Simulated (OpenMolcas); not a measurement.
# C2F6 (SMILES FC(F)(F)C(F)(F)F): a chain of runs

We compute the energy (HF/ANO-RCC-MB), then the energy (CASSCF(2,2)/ANO-RCC-VDZP), then an energy scan (CASPT2(2,2)/ANO-RCC-VDZP), then an energy scan (SC-NEVPT2(2,2)/ANO-RCC-VDZP), then the energy along one coordinate (MC-PDFT[tPBE](2,2)/ANO-RCC-VDZP) of C2F6. 

The results are computed with OpenMolcas 26.06.

## (1) The molecule

C2F6: 8 atoms, total charge 0, spin state singlet. As SMILES, `FC(F)(F)C(F)(F)F`. Geometry: relaxed at PBE0-D4/def2-TZVP.

Bond lengths: F1–C2 1.325 Å, C2–F3 1.325 Å, C2–F4 1.325 Å, C2–C5 1.549 Å, C5–F6 1.325 Å, C5–F7 1.325 Å, C5–F8 1.325 Å. Some angles: F1–C2–F3 109.1°, F1–C2–F4 109.1°, F1–C2–C5 109.8°, F3–C2–F4 109.1°, F3–C2–C5 109.8°, F4–C2–C5 109.8°, C2–C5–F6 109.8°, C2–C5–F7 109.8°, C2–C5–F8 109.8°, F6–C5–F7 109.1°.

## (2) A single-point energy at HF/ANO-RCC-MB (DKH2) (run 1)

Input file struct.xyz:

```xyz
8

F      1.065570    -0.767260     1.152000
C      0.662650    -0.397300    -0.054910
F      1.596070     0.361280    -0.610920
F      0.478560    -1.476610    -0.801220
C     -0.662670     0.397270     0.054890
F     -0.477000     1.479670     0.796360
F     -1.068680     0.762200    -1.152500
F     -1.594500    -0.359250     0.616310
```

Input file step1.input:

```
* C2F6 Hartree-Fock
>>> EXPORT MOLCAS_PRINT=2

&gateway
 coord=struct.xyz
 basis=ANO-RCC-MB
 group=NoSym

&seward

&scf
 prorbitals=0

&localisation
 occupied
 freeze
 pipek-mezey

&localisation
 fileorb=$Project.LocOrb
 virtual
 pipek-mezey
```

Launch:

```console
$ export MOLCAS_MEM=1860
$ pymolcas step1.input > step1.log
```

Standard output:

```text
--- Start Module: gateway ---
[...]
--- Stop Module: gateway /rc=_RC_ALL_IS_WELL_ ---
[...]
      Basis functions           40
[...]
       Convergence after   9 Iterations
[...]
::    Total SCF energy                               -672.5428070819
[...]
      Total spin, S                                     0.0000000000
[...]
      Total electronic charge=   66.000000
      Total            charge=   -0.000000
[...]
      Dipole Moment (debye):
      Origin of the operator (angstrom)=    0.0000    0.0000    0.0000
                   X= -1.0200E-04               Y= -1.4998E-04               Z= -1.2450E-04           Total=  2.2000E-04
      Quadrupole Moment (debye*angstrom):
[...]
--- Start Module: localisation ---
[...]
--- Stop Module: localisation /rc=_RC_ALL_IS_WELL_ ---
--- Start Module: localisation ---
[...]
--- Stop Module: localisation /rc=_RC_ALL_IS_WELL_ ---
[...]
```

It took 9.3 s on 1 thread of AMD EPYC 7R43 (Zen 3), shared host; peak memory 0.39 GiB.

## (3) A single-point energy at CASSCF(2,2)/ANO-RCC-VDZP (DKH2, RICD fitting) (run 2)

struct.xyz is that of step 2.

Input file step2.inp:

```
* C2F6 CASSCF
&GATEWAY
Coord = struct.xyz
Basis = ANO-RCC-MB
Group = NoSym
&SEWARD
&RASSCF
FileOrb = $CurrDir/step1.LocOrb
Alter = 1
1 34 36
Spin = 1
Nactel = 2 0 0
Inactive = 32
Ras2 = 2
OrbListing = Nothing
>>> COPY $Project.RunFile RUNFIL1
>>> COPY $Project.RasOrb INPORB
&GATEWAY
Coord = struct.xyz
Basis = ANO-RCC-VDZP
Group = NoSym
RICD
&SEWARD
>>> COPY $Project.RunFile RUNFIL2
&EXPBAS
&RASSCF
FileOrb = $Project.ExpOrb
Spin = 1
Nactel = 2 0 0
Inactive = 32
Ras2 = 2
OrbListing = Nothing
OrbAppear = Compact
```

Launch:

```console
$ export MOLCAS_MEM=1860
$ pymolcas step2.inp > step2.log
```

Standard output:

```text
--- Start Module: gateway ---
[...]
--- Stop Module: gateway /rc=_RC_ALL_IS_WELL_ ---
[...]
      Basis functions           40
[...]
      Number of active orbitals                  2
[...]
      Spin quantum number                      0.0
[...]
      Active orbitals                            2
[...]
      Number of CSFs                             3
[...]
      Number of root(s) required                 1
[...]
      Convergence after  9 iterations
[...]
      printout of CI-coefficients larger than  0.05 for root  1
      energy=    -672.557404
      conf/sym  11     Coeff  Weight
             1  20   0.99509 0.99020
             3  02  -0.09898 0.00980
      Natural orbitals and occupation numbers for root  1
      sym 1:   1.980405   0.019595
      ************************************************************************************************************************
      *                                                    Final results                                                     *
[...]
::    RASSCF root number  1 Total energy:   -672.55740447
[...]
      Basis functions          112
[...]
--- Start Module: expbas ---
[...]
--- Stop Module: expbas /rc=_RC_ALL_IS_WELL_ ---
--- Start Module: rasscf ---
[...]
      Convergence after 10 iterations
[...]
      Natural orbitals and occupation numbers for root  1
      sym 1:   1.979852   0.020148
      ************************************************************************************************************************
      *                                                    Final results                                                     *
[...]
::    RASSCF root number  1 Total energy:   -673.20261267
[...]
      Total electronic charge=   66.000000
      Total            charge=   -0.000000
[...]
      Dipole Moment (debye):
      Origin of the operator (angstrom)=    0.0000    0.0000    0.0000
                   X= -1.5267E-04               Y= -2.1489E-04               Z= -1.8143E-04           Total=  3.2000E-04
      Quadrupole Moment (debye*angstrom):
[...]
--- Stop Module: rasscf /rc=_RC_ALL_IS_WELL_ ---
[...]
```

Run time: 26 s. Hardware: 1 thread of AMD EPYC 7R43 (Zen 3), shared host; peak memory 0.39 GiB.

## (4) The energy along one coordinate at CASPT2(2,2)/ANO-RCC-VDZP (DKH2, RICD fitting, ipea shift 0.25 Eh, pt2 variant SS) (run 3)

Input file step3.input:

```
>>> EXPORT MOLCAS_PRINT=2
>>> COPY $CurrDir/step2.RasOrb $Project.RasOrb
>>> ForEach K in (1, 2, 3, 4, 5, 6, 7, 8, 9)
&GATEWAY
Coord
$CurrDir/point$K.xyz
Basis
ANO-RCC-VDZP
Group
NoSym
RICD
&SEWARD
&RASSCF
FileOrb
$Project.RasOrb
Spin
1
Nactel
2 0 0
Inactive
32
Ras2
2
OrbListing
Nothing
OrbAppear
Compact
&CASPT2
Imaginary
0.2
Frozen
8
>>> EndDo
```

Launch:

```console
$ export MOLCAS_MEM=1860
$ pymolcas step3.input > step3.log
```

Standard output:

```text
[...]
      Basis functions          112
[...]
      Number of active orbitals                  2
[...]
      Spin quantum number                      0.0
[...]
      Active orbitals                            2
[...]
      Number of CSFs                             3
[...]
      Number of root(s) required                 1
[...]
      Convergence after  8 iterations
[...]
      Natural orbitals and occupation numbers for root  1
      sym 1:   1.988434   0.011566
      ************************************************************************************************************************
      *                                                    Final results                                                     *
[...]
::    RASSCF root number  1 Total energy:   -673.18328458
[...]
::    CASPT2 Root  1     Total energy:   -674.55758919
[...]
      Convergence after  8 iterations
[...]
      Natural orbitals and occupation numbers for root  1
      sym 1:   1.979863   0.020137
      ************************************************************************************************************************
      *                                                    Final results                                                     *
[...]
      Convergence after 10 iterations
[...]
      Natural orbitals and occupation numbers for root  1
      sym 1:   1.646390   0.353610
      ************************************************************************************************************************
      *                                                    Final results                                                     *
[...]
      Convergence after  8 iterations
[...]
      Natural orbitals and occupation numbers for root  1
      sym 1:   1.373577   0.626423
      ************************************************************************************************************************
      *                                                    Final results                                                     *
[...]
      Convergence after  8 iterations
[...]
      Natural orbitals and occupation numbers for root  1
      sym 1:   1.144111   0.855889
      ************************************************************************************************************************
      *                                                    Final results                                                     *
[...]
::    RASSCF root number  1 Total energy:   -673.05991974
[...]
::    CASPT2 Root  1     Total energy:   -674.41666221
[...]
      Convergence after  7 iterations
[...]
::    RASSCF root number  1 Total energy:   -673.05938084
[...]
::    CASPT2 Root  1     Total energy:   -674.41393077
[...]
```

Run time: 3.2 min. Hardware: 1 thread of AMD EPYC 7R43 (Zen 3), shared host; peak memory 0.11 GiB.

The scan, from its lowest point:

| C5–C2 (Å) | energy (kJ/mol) |
| --- | --- |
| 1.394 | 43.0 |
| 1.549 | 0.0 |
| 1.704 | 23.7 |
| 1.936 | 104.4 |
| 2.246 | 219.1 |
| 2.634 | 323.3 |
| 3.098 | 386.4 |
| 3.718 | 413.0 |
| 4.647 | 420.1 |

## (5) The energy along one coordinate at SC-NEVPT2(2,2)/ANO-RCC-VDZP (DKH2, RICD fitting, pt2 variant SC-NEVPT2) (run 4)

Input file step4.inp:

```
* C2F6 NEVPT2
>>> EXPORT MOLCAS_PRINT=2
>>> COPY $CurrDir/step2.RasOrb $Project.RasOrb
>>> ForEach K in (1, 2, 3, 4, 5, 6, 7, 8, 9)
&GATEWAY
Coord=$CurrDir/point$K.xyz
Basis=ANO-RCC-VDZP
Group=NoSym
RICD
&SEWARD
&RASSCF
FileOrb=$Project.RasOrb
Spin=1
Nactel=2 0 0
Inactive=32
Ras2=2
OrbListing=Nothing
OrbAppear=Compact
&CASPT2
SC-NEVPT2
Frozen=8
>>> EndDo
```

Launch:

```console
$ export MOLCAS_MEM=1860
$ pymolcas step4.inp > step4.log
```

Standard output:

```text
[...]
      Basis functions          112
[...]
      Number of active orbitals                  2
[...]
      Spin quantum number                      0.0
[...]
      Active orbitals                            2
[...]
      Number of CSFs                             3
[...]
      Number of root(s) required                 1
[...]
      Convergence after  8 iterations
[...]
      printout of CI-coefficients larger than  0.05 for root  1
      energy=    -673.183285
      conf/sym  11     Coeff  Weight
             1  20   0.99710 0.99422
             3  02  -0.07605 0.00578
      Natural orbitals and occupation numbers for root  1
      sym 1:   1.988434   0.011566
      ************************************************************************************************************************
      *                                                    Final results                                                     *
[...]
::    RASSCF root number  1 Total energy:   -673.18328458
[...]
      E2 (Variational):          -1.3657985657
[...]
::    SC-NEVPT2 Root  1     Total energy:   -674.54906081
[...]
      Convergence after  8 iterations
[...]
      Natural orbitals and occupation numbers for root  1
      sym 1:   1.979863   0.020137
      ************************************************************************************************************************
      *                                                    Final results                                                     *
[...]
      Convergence after 10 iterations
[...]
      Natural orbitals and occupation numbers for root  1
      sym 1:   1.646390   0.353610
      ************************************************************************************************************************
      *                                                    Final results                                                     *
[...]
      Convergence after  8 iterations
[...]
      Natural orbitals and occupation numbers for root  1
      sym 1:   1.373577   0.626423
      ************************************************************************************************************************
      *                                                    Final results                                                     *
[...]
      Convergence after  8 iterations
[...]
::    RASSCF root number  1 Total energy:   -673.05991974
[...]
::    SC-NEVPT2 Root  1     Total energy:   -674.40715114
[...]
      Convergence after  7 iterations
[...]
::    RASSCF root number  1 Total energy:   -673.05938084
[...]
      E2 (Variational):          -1.3452240409
[...]
      Reference weight:           0.75304
[...]
::    SC-NEVPT2 Root  1     Total energy:   -674.40460488
[...]
```

Run time: 2.7 min. Hardware: 1 thread of AMD EPYC 7R43 (Zen 3), shared host; peak memory 0.11 GiB.

The scan, from its lowest point:

| C5–C2 (Å) | energy (kJ/mol) |
| --- | --- |
| 1.394 | 43.8 |
| 1.549 | 0.0 |
| 1.704 | 23.0 |
| 1.936 | 103.1 |
| 2.246 | 219.5 |
| 2.634 | 327.3 |
| 3.098 | 391.0 |
| 3.718 | 416.3 |
| 4.647 | 423.0 |

## (6) The energy along one coordinate at MC-PDFT[tPBE](2,2)/ANO-RCC-VDZP (DKH2, RICD fitting) (run 5)

Input file step5.input:

```
* C2F6 MC-PDFT
>>> COPY $CurrDir/step2.RasOrb $Project.RasOrb
>>> ForEach K in (1, 2, 3, 4, 5, 6, 7, 8, 9)

&GATEWAY
 Coord=$CurrDir/point$K.xyz
 Basis=ANO-RCC-VDZP
 Group=NoSym
 RICD

&SEWARD

&RASSCF
 FileOrb=$Project.RasOrb
 Spin=1
 Nactel=2 0 0
 Inactive=32
 Ras2=2
 OrbListing=Nothing
 OrbAppear=Compact

&MCPDFT
 KSDFT=T:PBE
>>> EndDo
```

Launch:

```console
$ export MOLCAS_MEM=1860
$ pymolcas step5.input > step5.log
```

Standard output:

```text
--- Start Module: gateway ---
[...]
      Basis functions          112
[...]
      Number of active orbitals                  2
[...]
      Spin quantum number                      0.0
[...]
      Active orbitals                            2
[...]
      Number of CSFs                             3
[...]
      Number of root(s) required                 1
[...]
      Convergence after  8 iterations
[...]
      printout of CI-coefficients larger than  0.05 for root  1
      energy=    -673.183285
      conf/sym  11     Coeff  Weight
             1  20   0.99710 0.99422
             3  02  -0.07605 0.00578
      Natural orbitals and occupation numbers for root  1
      sym 1:   1.988434   0.011566
      ************************************************************************************************************************
      *                                                    Final results                                                     *
[...]
::    RASSCF root number  1 Total energy:   -673.18328458
[...]
::    MCPDFT root number  1 Total energy:   -675.40884963
[...]
      Convergence after  8 iterations
[...]
      Natural orbitals and occupation numbers for root  1
      sym 1:   1.979863   0.020137
      ************************************************************************************************************************
      *                                                    Final results                                                     *
[...]
      Convergence after 10 iterations
[...]
      Natural orbitals and occupation numbers for root  1
      sym 1:   1.646390   0.353610
      ************************************************************************************************************************
      *                                                    Final results                                                     *
[...]
      Convergence after  8 iterations
[...]
      Natural orbitals and occupation numbers for root  1
      sym 1:   1.373577   0.626423
      ************************************************************************************************************************
      *                                                    Final results                                                     *
[...]
      Convergence after  8 iterations
[...]
::    RASSCF root number  1 Total energy:   -673.05991974
[...]
::    MCPDFT root number  1 Total energy:   -675.26602400
[...]
      Convergence after  7 iterations
[...]
::    RASSCF root number  1 Total energy:   -673.05938084
[...]
      Total electronic charge=   66.000000
      Total            charge=   -0.000000
[...]
::    MCPDFT root number  1 Total energy:   -675.26436531
[...]
```

It took 2.9 min on 1 thread of AMD EPYC 7R43 (Zen 3), shared host; peak memory 0.081 GiB.

The scan, from its lowest point:

| C5–C2 (Å) | energy (kJ/mol) |
| --- | --- |
| 1.394 | 47.0 |
| 1.549 | 0.0 |
| 1.704 | 18.5 |
| 1.936 | 93.4 |
| 2.246 | 209.1 |
| 2.634 | 324.1 |
| 3.098 | 395.9 |
| 3.718 | 422.0 |
| 4.647 | 426.3 |

## (7) What came out

```
                                                         quantity          value
                               run 1, HF/ANO-RCC-MB: total energy  -672.54281 Eh
                              run 1, HF/ANO-RCC-MB: dipole moment         0.00 D
                                run 1, HF/ANO-RCC-MB: HOMO energy      -17.48 eV
                                run 1, HF/ANO-RCC-MB: LUMO energy        6.47 eV
                              run 1, HF/ANO-RCC-MB: HOMO–LUMO gap       23.95 eV
                    run 2, CASSCF(2,2)/ANO-RCC-VDZP: total energy  -673.20261 Eh
  run 2, CASSCF(2,2)/ANO-RCC-VDZP: dipole moment (CASSCF density)         0.00 D
       run 3, CASPT2(2,2)/ANO-RCC-VDZP: lowest energy of the scan  -674.57395 Eh
    run 4, SC-NEVPT2(2,2)/ANO-RCC-VDZP: lowest energy of the scan  -674.56573 Eh
run 5, MC-PDFT[tPBE](2,2)/ANO-RCC-VDZP: lowest energy of the scan  -675.42675 Eh
```

Mulliken charges (run 1, HF/ANO-RCC-MB) run from -0.27 on F1 to +0.82 on C2.
